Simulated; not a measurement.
# AlIn5As6: a trial structure relaxed, part 3 of 4

Where does this trial cell of AlIn5As6 go when cell and atoms are let free?

DFT PBE, scalar-relativistic, plane waves, PAW. Earlier steps stand in the parts before.

## 4. Relaxation on the finer mesh

The end of the coarse run is made exact in the group found at a tolerance of 0.06 Å and reduced to its primitive cell.

Input file input.yaml:

```yaml
crystal:
  lattice:
    - [4.3221747337, 0.0, 0.0]
    - [-2.1610873668, 3.743113119, 0.0]
    - [0.0, 0.0, 21.1591558971]
  atoms:
    - { symbol: Al, position: [0.0, 0.0, 0.5002346708] }
    - { symbol: In, position: [0.0, 0.0, 5.84432e-05] }
    - { symbol: In, position: [0.3333333333, 0.6666666667, 0.8301552994] }
    - { symbol: In, position: [0.6666666667, 0.3333333333, 0.6605765513] }
    - { symbol: In, position: [0.3333333333, 0.6666666667, 0.3398081059] }
    - { symbol: In, position: [0.6666666667, 0.3333333333, 0.1699058946] }
    - { symbol: As, position: [0.3333333333, 0.6666666667, 0.9563751866] }
    - { symbol: As, position: [0.6666666667, 0.3333333333, 0.7867080672] }
    - { symbol: As, position: [0.0, 0.0, 0.6172654242] }
    - { symbol: As, position: [0.3333333333, 0.6666666667, 0.4667172531] }
    - { symbol: As, position: [0.6666666667, 0.3333333333, 0.2959992023] }
    - { symbol: As, position: [0.0, 0.0, 0.1261959014] }
basis:
  ecutwfc: 420
kpoints:
  mp_grid: { grid: [12, 12, 2] }
hamiltonian:
  xc: pbe
scf:
  occupations: { method: gaussian, width: 0.1 }
output:
  forces: true
  stress: true
  eigenvalues: true
relax:
  adjacent_minimum: "off"
  f_tol: 0.01
  max_steps: 80
  cell: { stress_tol: 0.05 }
```

Command:

```sh
$ dft run input.yaml --threads 1 --pin off --max-ram 2560MiB --backend cpu --events-out ev --progress --plain --runs-dir out
```

Log:

```text
Warning: RAYON_NUM_THREADS=1 ignored (pool sized by the plan → 1); use --threads N
Engine: dft, x86_64-unknown-linux-gnu
Pseudopotentials: kind: paw
Pseudopotential: Al, paw, valence charge 3, recommended cutoff 420 eV (normal), Al.paw
Pseudopotential: In, paw, valence charge 13, recommended cutoff 420 eV (normal), In.paw
Pseudopotential: As, paw, valence charge 15, recommended cutoff 420 eV (normal), As.paw
Functional definition: PBE
  parameter kappa = 0.804
  parameter beta = 0.06672455060314922
  exchange = pbe_x(kappa = kappa, mu = beta*pi^2/3)
  correlation = pbe_c(beta = beta)
Crystal: 12 atoms, lattice volume = 342.321 Å³
Basis set: ecut = 420 eV, 6701 PW (Γ), exchange–correlation on 60×60×288 points (8 copies of the dense FFT grid, shifted against one another)
Bands: 95, of which v1, the nominal top of the filled ones, is band 79 counted from 1 (78 counted from 0)
Symmetry: 6 space group operations
Space group: P3m1 (ITA 156), of the structure as read, at distance tolerance 7.0e-5 Å
k-points: 38 of 288 (time reversal used)
Non-local potential: Al, projectors of the file, l = 0: 2, l = 1: 2, l = 2: 1
Non-local potential: In, projectors of the file, l = 0: 2, l = 1: 2, l = 2: 2, l = 3: 2
Non-local potential: As, projectors of the file, l = 0: 2, l = 1: 2, l = 2: 3, l = 3: 1
PAW form: soft (Blöchl's): semilocal exchange-correlation on the pseudo side does not see the compensation charge
PAW one-centre angular grid: Al, 110 points (default); XC on 64 Gauss nodes
PAW one-centre angular grid: In, 590 points (default); XC on 64 Gauss nodes
PAW one-centre angular grid: As, 590 points (default); XC on 64 Gauss nodes
Initial density: superposition of atomic densities (neutral atoms: chi_scale 0, normalization atom), corrected by the library's trained network
Initial wavefunctions: pseudopotential atomic-orbital guess
Functional: x = pbe(κ = 0.804, μ = 0.2195149727645171), c = pbe(β = 0.06672455060314922)
SCF iter   1: F=—  HF=-57666.789241 eV  |F-HF|=—  |Δ(HF+E_count)|=         —  Δρ=2.50e-3  dr2=6.05e-2  ethr=1.77e-3  ⟨swp⟩=6.3  Hψ=13589  notcnv=0  defer=9
preconditioner: auto → LDOS  [insulator: Δε(μ)=0.572 eV  Ē_g=13.138 eV  σ=0.100 eV  W_gap=0.78  n_scr=82 (ndim 8)  ℏωp=19.9 eV  f_vac=0.102  D(μ)=0.17/eV (n_scr^D=2)  ε∞_Penn≈3.3  β→1.0]
SCF iter   2: F=—  HF=-57666.832137 eV  |F-HF|=—  |Δ(HF+E_count)|=   4.29e-2  Δρ=3.76e-3  dr2=3.28e-1  ethr=3.83e-5  ⟨swp⟩=2.2  Hψ=6312  notcnv=0  defer=348
SCF iter   3: F=—  HF=-57666.801695 eV  |F-HF|=—  |Δ(HF+E_count)|=   3.04e-2  Δρ=2.05e-3  dr2=2.82e-1  ethr=3.83e-5  ⟨swp⟩=2.9  Hψ=6021  notcnv=0  defer=343
SCF iter   4: F=—  HF=-57666.770927 eV  |F-HF|=—  |Δ(HF+E_count)|=   3.08e-2  Δρ=6.96e-4  dr2=2.03e-2  ethr=3.83e-5  ⟨swp⟩=1.4  Hψ=4240  notcnv=0  defer=35
SCF iter   5: F=—  HF=-57666.767925 eV  |F-HF|=—  |Δ(HF+E_count)|=   3.00e-3  Δρ=1.66e-4  dr2=1.26e-3  ethr=1.28e-5  ⟨swp⟩=2.0  Hψ=3823  notcnv=0  defer=27
SCF iter   6: F=—  HF=-57666.767816 eV  |F-HF|=—  |Δ(HF+E_count)|=   1.09e-4  Δρ=6.91e-5  dr2=5.60e-5  ethr=7.99e-7  ⟨swp⟩=2.0  Hψ=3699  notcnv=0  defer=27
SCF iter   7: F=—  HF=-57666.767902 eV  |F-HF|=—  |Δ(HF+E_count)|=   8.59e-5  Δρ=3.94e-5  dr2=3.72e-5  ethr=3.54e-8  ⟨swp⟩=2.0  Hψ=4043  notcnv=0  defer=37
SCF iter   8: F=—  HF=-57666.767900 eV  |F-HF|=—  |Δ(HF+E_count)|=   1.65e-6  Δρ=1.88e-5  dr2=1.68e-6  ethr=2.35e-8  ⟨swp⟩=2.0  Hψ=3758  notcnv=0  defer=39
SCF iter   9: F=—  HF=-57666.767902 eV  |F-HF|=—  |Δ(HF+E_count)|=   1.29e-6  Δρ=6.97e-6  dr2=1.12e-6  ethr=1.06e-9  ⟨swp⟩=2.0  Hψ=4492  notcnv=0  defer=39
SCF iter  10: F=-57666.767902 eV  HF=-57666.767902 eV  |F-HF|=1.62e-8  |Δ(HF+E_count)|=   2.97e-8  Δρ=1.85e-6  dr2=1.30e-8  ethr=6.33e-11  ⟨swp⟩=8.7  Hψ=16455  notcnv=0
SCF 1 converged in 10 iterations: F = -57666.767902 eV  dr2 = 1.30e-8
relax step   1: F+E_penalty+E_count = -57666.76790179 eV  Δ(F+E_penalty+E_count) = +0.000e0 eV  max|allowed force component| = 2.756e-2 eV/Å  Δτ_max = 0.0000 Å  P = -0.020 GPa  Ω = 342.321 Å³  (10 SCF iters, dr2 threshold 1.00e-7 eV, accepted)
Crystal: 12 atoms, lattice volume = 342.158 Å³
Basis set: ecut = 420 eV, 6689 PW (Γ), exchange–correlation on 60×60×288 points (8 copies of the dense FFT grid, shifted against one another)
Initial density: handed on by an earlier stage of this run
Initial wavefunctions: those handed on with the density
iter 1 solved again at ethr=1.41e-7 eV; its pass at ethr=3.10e-3 eV (dr2=2.23e-4 eV) is discarded
SCF iter   1: F=—  HF=-57666.768097 eV  |F-HF|=—  |Δ(HF+E_count)|=         —  Δρ=2.65e-4  dr2=2.52e-4  ethr=1.41e-7  ⟨swp⟩=3.1  Hψ=16063  notcnv=0
preconditioner: auto → LDOS  [insulator: Δε(μ)=0.561 eV  Ē_g=13.116 eV  σ=0.100 eV  W_gap=0.77  n_scr=82 (ndim 8)  ℏωp=19.9 eV  f_vac=0.091  D(μ)=0.17/eV (n_scr^D=2)  ε∞_Penn≈3.3  β→1.0]
SCF iter   2: F=—  HF=-57666.768194 eV  |F-HF|=—  |Δ(HF+E_count)|=   9.71e-5  Δρ=1.58e-4  dr2=1.17e-3  ethr=1.41e-7  ⟨swp⟩=2.0  Hψ=5663  notcnv=0  recentre
SCF iter   3: F=—  HF=-57666.768074 eV  |F-HF|=—  |Δ(HF+E_count)|=   1.20e-4  Δρ=9.81e-5  dr2=3.22e-4  ethr=1.41e-7  ⟨swp⟩=2.0  Hψ=5853  notcnv=0
SCF iter   4: F=—  HF=-57666.768038 eV  |F-HF|=—  |Δ(HF+E_count)|=   3.55e-5  Δρ=2.43e-5  dr2=1.05e-5  ethr=1.41e-7  ⟨swp⟩=1.9  Hψ=3844  notcnv=0
SCF iter   5: F=—  HF=-57666.768102 eV  |F-HF|=—  |Δ(HF+E_count)|=   6.39e-5  Δρ=1.46e-5  dr2=8.12e-6  ethr=6.66e-9  ⟨swp⟩=2.0  Hψ=4144  notcnv=0
SCF iter   6: F=—  HF=-57666.768101 eV  |F-HF|=—  |Δ(HF+E_count)|=   8.26e-7  Δρ=6.90e-6  dr2=5.31e-7  ethr=5.14e-9  ⟨swp⟩=1.6  Hψ=3658  notcnv=0
SCF iter   7: F=—  HF=-57666.768101 eV  |F-HF|=—  |Δ(HF+E_count)|=   3.49e-8  Δρ=2.77e-6  dr2=7.00e-8  ethr=3.36e-10  ⟨swp⟩=2.0  Hψ=3998  notcnv=0
SCF iter   8: F=-57666.768101 eV  HF=-57666.768101 eV  |F-HF|=6.11e-10  |Δ(HF+E_count)|=  4.95e-10  Δρ=1.05e-6  dr2=2.55e-9  ethr=3.00e-11  ⟨swp⟩=4.5  Hψ=10453  notcnv=0
SCF 2 converged in 8 iterations: F = -57666.768101 eV  dr2 = 2.55e-9
relax step   2: F+E_penalty+E_count = -57666.76810124 eV  Δ(F+E_penalty+E_count) = -1.994e-4 eV  max|allowed force component| = 3.301e-2 eV/Å  Δτ_max = 0.0077 Å  P = +0.001 GPa  Ω = 342.158 Å³  energy of the carried Pulay correction = +3.170e-5 eV  (8 SCF iters, dr2 threshold 4.75e-8 eV, accepted)
Crystal: 12 atoms, lattice volume = 342.173 Å³
Basis set: ecut = 420 eV, 6713 PW (Γ), exchange–correlation on 60×60×288 points (8 copies of the dense FFT grid, shifted against one another)
iter 1 solved again at ethr=5.03e-8 eV; its pass at ethr=3.10e-3 eV (dr2=7.94e-5 eV) is discarded
SCF iter   1: F=—  HF=-57666.768250 eV  |F-HF|=—  |Δ(HF+E_count)|=         —  Δρ=1.63e-4  dr2=8.31e-5  ethr=5.03e-8  ⟨swp⟩=2.9  Hψ=15421  notcnv=0
preconditioner: auto → LDOS  [insulator: Δε(μ)=0.559 eV  Ē_g=13.116 eV  σ=0.100 eV  W_gap=0.77  n_scr=82 (ndim 8)  ℏωp=19.9 eV  f_vac=0.091  D(μ)=0.17/eV (n_scr^D=2)  ε∞_Penn≈3.3  β→1.0]
SCF iter   2: F=—  HF=-57666.768211 eV  |F-HF|=—  |Δ(HF+E_count)|=   3.85e-5  Δρ=9.61e-5  dr2=4.33e-4  ethr=5.03e-8  ⟨swp⟩=2.0  Hψ=6233  notcnv=0
SCF iter   3: F=—  HF=-57666.768193 eV  |F-HF|=—  |Δ(HF+E_count)|=   1.86e-5  Δρ=6.20e-5  dr2=3.51e-4  ethr=5.03e-8  ⟨swp⟩=2.0  Hψ=5587  notcnv=0
SCF iter   4: F=—  HF=-57666.768144 eV  |F-HF|=—  |Δ(HF+E_count)|=   4.84e-5  Δρ=2.70e-5  dr2=4.83e-5  ethr=5.03e-8  ⟨swp⟩=2.0  Hψ=3907  notcnv=0
SCF iter   5: F=—  HF=-57666.768305 eV  |F-HF|=—  |Δ(HF+E_count)|=   1.60e-4  Δρ=9.78e-6  dr2=7.82e-6  ethr=3.06e-8  ⟨swp⟩=2.0  Hψ=3805  notcnv=0
SCF iter   6: F=—  HF=-57666.768304 eV  |F-HF|=—  |Δ(HF+E_count)|=   8.31e-7  Δρ=2.68e-6  dr2=1.02e-7  ethr=4.95e-9  ⟨swp⟩=1.6  Hψ=3653  notcnv=0
SCF iter   7: F=-57666.768304 eV  HF=-57666.768304 eV  |F-HF|=1.49e-8  |Δ(HF+E_count)|=   4.19e-9  Δρ=1.40e-6  dr2=1.96e-8  ethr=4.31e-11  ⟨swp⟩=5.9  Hψ=12181  notcnv=0
SCF 3 converged in 7 iterations: F = -57666.768304 eV  dr2 = 1.96e-8
relax step   3: F+E_penalty+E_count = -57666.76830383 eV  Δ(F+E_penalty+E_count) = -2.026e-4 eV  max|allowed force component| = 1.907e-3 eV/Å  Δτ_max = 0.0038 Å  P = -0.000 GPa  Ω = 342.173 Å³  energy of the carried Pulay correction = +2.872e-5 eV  (7 SCF iters, dr2 threshold 6.81e-8 eV, accepted)
Initial wavefunctions: pseudopotential atomic-orbital guess (no wavefunctions were taken with the density)
iter 1 solved again at ethr=4.97e-7 eV; its pass at ethr=3.10e-3 eV (dr2=7.86e-4 eV) is discarded
SCF iter   1: F=—  HF=-57666.768493 eV  |F-HF|=—  |Δ(HF+E_count)|=         —  Δρ=2.53e-6  dr2=2.58e-8  ethr=4.97e-7  ⟨swp⟩=2.6  Hψ=20974  notcnv=0
eigensolver tolerance schedule: the retry pair's looser diagonalisation over-reported the residual by 30499.16 of it (diagonalisation noise at an unbounded share of the residual, at the tolerance the schedule requests for it); recorded, not acted on — ethr = c·dr2/N_el stays at c = 1.0e-1
SCF iter   2: F=—  HF=-57666.768265 eV  |F-HF|=—  |Δ(HF+E_count)|=   2.28e-4  Δρ=2.91e-6  dr2=2.42e-7  ethr=1.63e-11  ⟨swp⟩=3.9  Hψ=8630  notcnv=0
SCF iter   3: F=—  HF=-57666.768265 eV  |F-HF|=—  |Δ(HF+E_count)|=   3.84e-8  Δρ=1.46e-6  dr2=2.92e-8  ethr=1.63e-11  ⟨swp⟩=2.4  Hψ=5503  notcnv=0
SCF iter   4: F=—  HF=-57666.768265 eV  |F-HF|=—  |Δ(HF+E_count)|=   3.70e-9  Δρ=7.65e-7  dr2=5.45e-9  ethr=1.63e-11  ⟨swp⟩=2.0  Hψ=3982  notcnv=0
SCF iter   5: F=—  HF=-57666.768265 eV  |F-HF|=—  |Δ(HF+E_count)|=  3.64e-11  Δρ=4.80e-7  dr2=4.47e-9  ethr=3.45e-12  ⟨swp⟩=2.0  Hψ=4118  notcnv=0
SCF iter   6: F=—  HF=-57666.768265 eV  |F-HF|=—  |Δ(HF+E_count)|=  3.57e-10  Δρ=2.11e-7  dr2=1.06e-9  ethr=2.83e-12  ⟨swp⟩=2.0  Hψ=3878  notcnv=0
SCF iter   7: F=-57666.768265 eV  HF=-57666.768265 eV  |F-HF|=9.46e-11  |Δ(HF+E_count)|=  1.24e-10  Δρ=7.76e-8  dr2=1.06e-10  ethr=1.00e-12  ⟨swp⟩=3.2  Hψ=11345  notcnv=0
SCF 4 converged in 7 iterations: F = -57666.768265 eV  dr2 = 1.06e-10
relax step   4: F+E_penalty+E_count = -57666.76826493 eV  Δ(F+E_penalty+E_count) = +3.890e-5 eV  max|allowed force component| = 1.930e-3 eV/Å  Δτ_max = 0.0000 Å  P = -0.000 GPa  Ω = 342.173 Å³  stress off target by 2.04e-3 GPa  SCF on the basis re-selected at this cell (its energy is not comparable with the rows above)  (7 SCF iters)
basis re-selected at this cell: Δ(F+E_penalty+E_count) = +3.890e-5 eV, ΔP = +0.000 GPa vs the last step (what re-selecting the basis moved, of the pressure what is left beyond the Pulay correction that the steps carried, after the strain that the cell walked since its last selection, with what the two solves' SCF thresholds leave and, on support functions, any second-order correction that the steps lacked; it is no measure of the basis error at this ecutwfc). This SCF's stress stands 2.04e-3 GPa from its target on what of the cell is left free (relax.cell.stress_tol is 5.00e-2 GPa) and its largest allowed force component is 1.93e-3 eV/Å (relax.f_tol is 1.00e-2 eV/Å): within both
SCF converged after 7 iterations
Free energy (F): -57666.768265 eV
Harris-Foulkes:  -57666.768265 eV  (|F-HF|=9.46e-11)
Internal energy: -57666.767406 eV  (E = F + TS)
E sigma→0 (E₀):  -57666.767835 eV
Entropy (-TS):   -0.000859 eV (-0.072 meV/atom)
Fermi energy:    6.993793 eV
--- Per-component energies (eV) ---
  E_band       = -1934.574467
  E_kinetic    = 1852.088913
  E_local      = -19759.467640  (includes V_loc(G=0)·N_el)
  E_nonlocal   = -2177.077175
  E_hartree    = 9639.767679
  E_xc         = -1587.825560
  E_vxc        = -996.212694  (∫ρ·V_xc dr)
  E_paw        = -32256.163538  (= ΣΔE_a)
  E_vpaw       = -133.441330  (= ΣTr[D̂ρ^β])
  E_aug_tail   = 0.000179  (compensation charges beyond the density's cutoff)
  E_ewald      = -13378.090263
  E_smearing   = -0.000859  (= −TS)
  E_closure    = -0.000000  (closes the sum)
  Σ components = -57666.768265   (vs F -57666.768265, Δ=0.00e0)
--- Forces (eV/Å), atoms counted from 1 ---
  atom   1  Al     0.00000000     0.00000000    -0.00124438
  atom   2  In     0.00000000     0.00000000    -0.00025704
  atom   3  In     0.00000000     0.00000000    -0.00044068
  atom   4  In     0.00000000     0.00000000    -0.00086300
  atom   5  In     0.00000000     0.00000000    -0.00064003
  atom   6  In     0.00000000     0.00000000    -0.00034156
  atom   7  As    -0.00000000    -0.00000000     0.00065569
  atom   8  As    -0.00000000    -0.00000000     0.00133286
  atom   9  As    -0.00000000    -0.00000000     0.00192972
  atom  10  As    -0.00000000    -0.00000000    -0.00041669
  atom  11  As    -0.00000000    -0.00000000     0.00012416
  atom  12  As    -0.00000000    -0.00000000     0.00015979
  max |Σ_I F_I| component: 1.15e-6 eV/Å
--- Stress (GPa, compression-positive) ---
       -0.001461      -0.000000      -0.000000
       -0.000000      -0.001461       0.000000
       -0.000000       0.000000       0.002041
  P = ⅓ Tr σ = -0.0003 GPa (-0.003 kbar)
--- Band table (eV; the first three rows and the last of 38) ---
  k-point 0: bands = ["-28.0279", "-28.0220", "-28.0220", "-28.0165", "-28.0165", "-27.9970", "-27.9937", "-27.9937", "-27.9870", "-27.9870", "-27.9809", "-27.9776", "-27.9776", "-27.9708", "-27.9708", "-27.9624", "-27.9590", "-27.9590", "-27.9522", "-27.9522", "-27.9384", "-27.9377", "-27.9377", "-27.9349", "-27.9349", "-27.9281", "-27.9281", "-27.9173", "-27.9167", "-27.9167", "-7.4472", "-7.4173", "-7.3918", "-7.3667", "-7.3667", "-7.3666", "-7.3503", "-7.3503", "-7.3343", "-7.3339", "-7.3339", "-7.3158", "-7.3158", "-7.2967", "-7.2967", "-7.2703", "-7.2703", "-7.2553", "-7.2553", "-7.2386", "-7.2386", "-7.2202", "-7.2202", "-7.2037", "-7.2037", "-4.6394", "-4.3976", "-4.3545", "-3.7737", "-3.7441", "-3.3404", "1.4053", "2.2674", "2.4224", "4.3090", "4.5477", "5.6905", "5.6905", "6.1699", "6.1699", "6.2701", "6.2701", "6.5741", "6.5741", "6.6531", "6.6958", "6.6958", "6.8036", "6.9405", "6.9405", "7.7540", "8.0128", "8.0831", "8.1258", "8.2471", "10.6308", "10.6308", "10.7661", "10.9823", "11.0505", "11.0505", "11.3108", "11.3108", "11.3528", "11.4288"]
  k-point 1: bands = ["-28.0279", "-28.0220", "-28.0220", "-28.0165", "-28.0165", "-27.9970", "-27.9937", "-27.9937", "-27.9870", "-27.9870", "-27.9809", "-27.9776", "-27.9776", "-27.9708", "-27.9708", "-27.9624", "-27.9590", "-27.9590", "-27.9522", "-27.9522", "-27.9384", "-27.9377", "-27.9377", "-27.9349", "-27.9349", "-27.9281", "-27.9281", "-27.9173", "-27.9167", "-27.9167", "-7.4472", "-7.4172", "-7.3920", "-7.3667", "-7.3667", "-7.3665", "-7.3503", "-7.3503", "-7.3344", "-7.3339", "-7.3339", "-7.3157", "-7.3157", "-7.2967", "-7.2967", "-7.2703", "-7.2703", "-7.2553", "-7.2553", "-7.2386", "-7.2386", "-7.2202", "-7.2202", "-7.2037", "-7.2037", "-4.6031", "-4.5338", "-4.1070", "-4.0776", "-3.4871", "-3.4417", "1.6067", "1.7156", "3.2067", "3.4082", "5.4739", "5.6909", "5.6909", "5.7440", "6.1439", "6.1439", "6.3483", "6.3483", "6.4628", "6.4628", "6.7892", "6.7892", "6.9056", "6.9056", "7.4991", "7.6959", "7.8801", "7.9997", "8.1312", "8.2661", "10.6508", "10.6508", "10.7061", "10.9018", "11.0225", "11.0225", "11.2378", "11.2378", "11.5819", "11.5819"]
  k-point 2: bands = ["-28.0278", "-28.0220", "-28.0220", "-28.0165", "-28.0165", "-27.9970", "-27.9937", "-27.9937", "-27.9870", "-27.9870", "-27.9809", "-27.9776", "-27.9776", "-27.9708", "-27.9708", "-27.9624", "-27.9590", "-27.9590", "-27.9522", "-27.9522", "-27.9384", "-27.9377", "-27.9377", "-27.9349", "-27.9349", "-27.9281", "-27.9281", "-27.9173", "-27.9167", "-27.9167", "-7.4505", "-7.4213", "-7.3967", "-7.3768", "-7.3641", "-7.3641", "-7.3508", "-7.3476", "-7.3376", "-7.3312", "-7.3284", "-7.3144", "-7.3130", "-7.2958", "-7.2938", "-7.2719", "-7.2702", "-7.2566", "-7.2551", "-7.2399", "-7.2383", "-7.2215", "-7.2200", "-7.2048", "-7.2033", "-4.5821", "-4.3423", "-4.2998", "-3.7260", "-3.6995", "-3.3014", "1.4332", "2.2640", "2.4222", "4.1767", "4.4066", "5.2627", "5.5913", "5.6330", "5.7446", "5.8813", "6.0263", "6.1441", "6.2411", "6.3805", "6.4158", "6.7079", "6.7576", "6.8395", "7.6657", "8.2047", "8.4899", "8.5252", "8.6020", "8.6455", "10.3633", "10.6482", "10.7678", "10.8751", "10.9233", "11.0686", "11.1418", "11.3715", "11.4175", "11.5875"]
  k-point 37: bands = ["-28.0275", "-28.0221", "-28.0220", "-28.0163", "-28.0163", "-27.9968", "-27.9938", "-27.9937", "-27.9869", "-27.9868", "-27.9807", "-27.9777", "-27.9776", "-27.9707", "-27.9706", "-27.9622", "-27.9591", "-27.9590", "-27.9521", "-27.9520", "-27.9382", "-27.9376", "-27.9375", "-27.9350", "-27.9349", "-27.9280", "-27.9279", "-27.9171", "-27.9168", "-27.9167", "-7.4935", "-7.4764", "-7.4712", "-7.4583", "-7.4400", "-7.3365", "-7.3237", "-7.3236", "-7.3071", "-7.3068", "-7.2942", "-7.2901", "-7.2818", "-7.2770", "-7.2737", "-7.2721", "-7.2704", "-7.2608", "-7.2568", "-7.2439", "-7.2402", "-7.2259", "-7.2220", "-7.2080", "-7.2048", "-3.2194", "-3.0455", "-2.9197", "-2.9017", "-2.8833", "-2.8623", "1.5080", "1.5421", "1.5614", "1.5788", "1.5828", "1.7490", "3.6578", "3.8268", "3.9069", "3.9347", "3.9576", "3.9690", "5.0554", "5.1421", "5.1509", "5.1764", "5.1812", "5.2942", "9.3985", "9.4784", "9.5111", "9.5410", "9.5579", "9.8900", "11.4881", "11.5623", "11.5900", "11.6422", "11.7603", "11.8306", "12.2711", "12.4361", "12.6307", "12.6714"]
--- Relaxed structure (3 steps of the walk, 3 accepted, 1 SCFs on fresh bases) ---
  F+E_penalty+E_count = -57666.76826493 eV   max|allowed force component| = 1.930e-3 eV/Å   (the final SCF, on the basis selected at the relaxed cell)
  cell:  # Å, volume = 342.1735 Å³
    - [4.318629278697656, -2.8843974928058675e-11, -5.4084256301624674e-20]
    - [-2.159314639323849, 3.7400426648938585, -4.144962352185904e-31]
    - [-2.6476884466131127e-19, -1.5286436373822261e-19, 21.18477390938639]
  atoms:
    - { symbol: Al, position: [1.0094436892273835e-20, 5.047218446195306e-21, 0.5001864174204421] }
    - { symbol: In, position: [-1.0970918053639453e-21, -5.485459026879256e-22, 6.368751306657718e-5] }
    - { symbol: In, position: [0.33333333333333337, 0.6666666666666667, 0.8302422281827776] }
    - { symbol: In, position: [0.6666666666666667, 0.3333333333333333, 0.6606474100384077] }
    - { symbol: In, position: [0.33333333333333337, 0.6666666666666667, 0.33981726162100884] }
    - { symbol: In, position: [0.6666666666666667, 0.3333333333333333, 0.16987861999270307] }
    - { symbol: As, position: [0.33333333333333337, 0.6666666666666667, 0.9564060272497448] }
    - { symbol: As, position: [0.6666666666666667, 0.3333333333333333, 0.7866833580695087] }
    - { symbol: As, position: [3.875106258493603e-20, 1.9375531292691645e-20, 0.6170801865536477] }
    - { symbol: As, position: [0.33333333333333337, 0.6666666666666667, 0.46677654494473975] }
    - { symbol: As, position: [0.6666666666666667, 0.3333333333333333, 0.29598946798045755] }
    - { symbol: As, position: [-6.880269860947495e-21, -3.440134930513143e-21, 0.12622879043349464] }
```

It took 8.3 min on 1 thread of Intel Xeon Platinum 8375C at 2.90GHz (Ice Lake), shared host; peak memory 1.2 GiB.

Step by step:

```
step  energy from step 1 (eV/cell)  largest force component (eV/Å)  pressure (GPa)  volume (Å³)
   1                        0.0000                          0.0276           -0.02       342.32
   2                       -0.0002                          0.0330            0.00       342.16
   3                       -0.0004                          0.0019            0.00       342.17
   4                       -0.0004                          0.0019            0.00       342.17
```

Step 1 is the start. Step 4 repeats the geometry before it on a plane-wave basis chosen anew for that cell, so its energy need not be comparable with the rows above.

|  | before | after | change |
| --- | --- | --- | --- |
| a (Å) | 4.322 | 4.319 | -0.1 % |
| b (Å) | 4.322 | 4.319 | -0.1 % |
| c (Å) | 21.159 | 21.185 | +0.1 % |
| volume (Å³/atom) | 28.53 | 28.51 | 0.0 % |
| shortest distance (Å) | 2.476 | 2.476 | 0.0 % |
| space group (0.01 Å) | P3m1 | P3m1 | same |

Forces and stress were held to the start's 6 operations: a distortion of lower symmetry was not tested.

(Continued in part 4 of 4.)
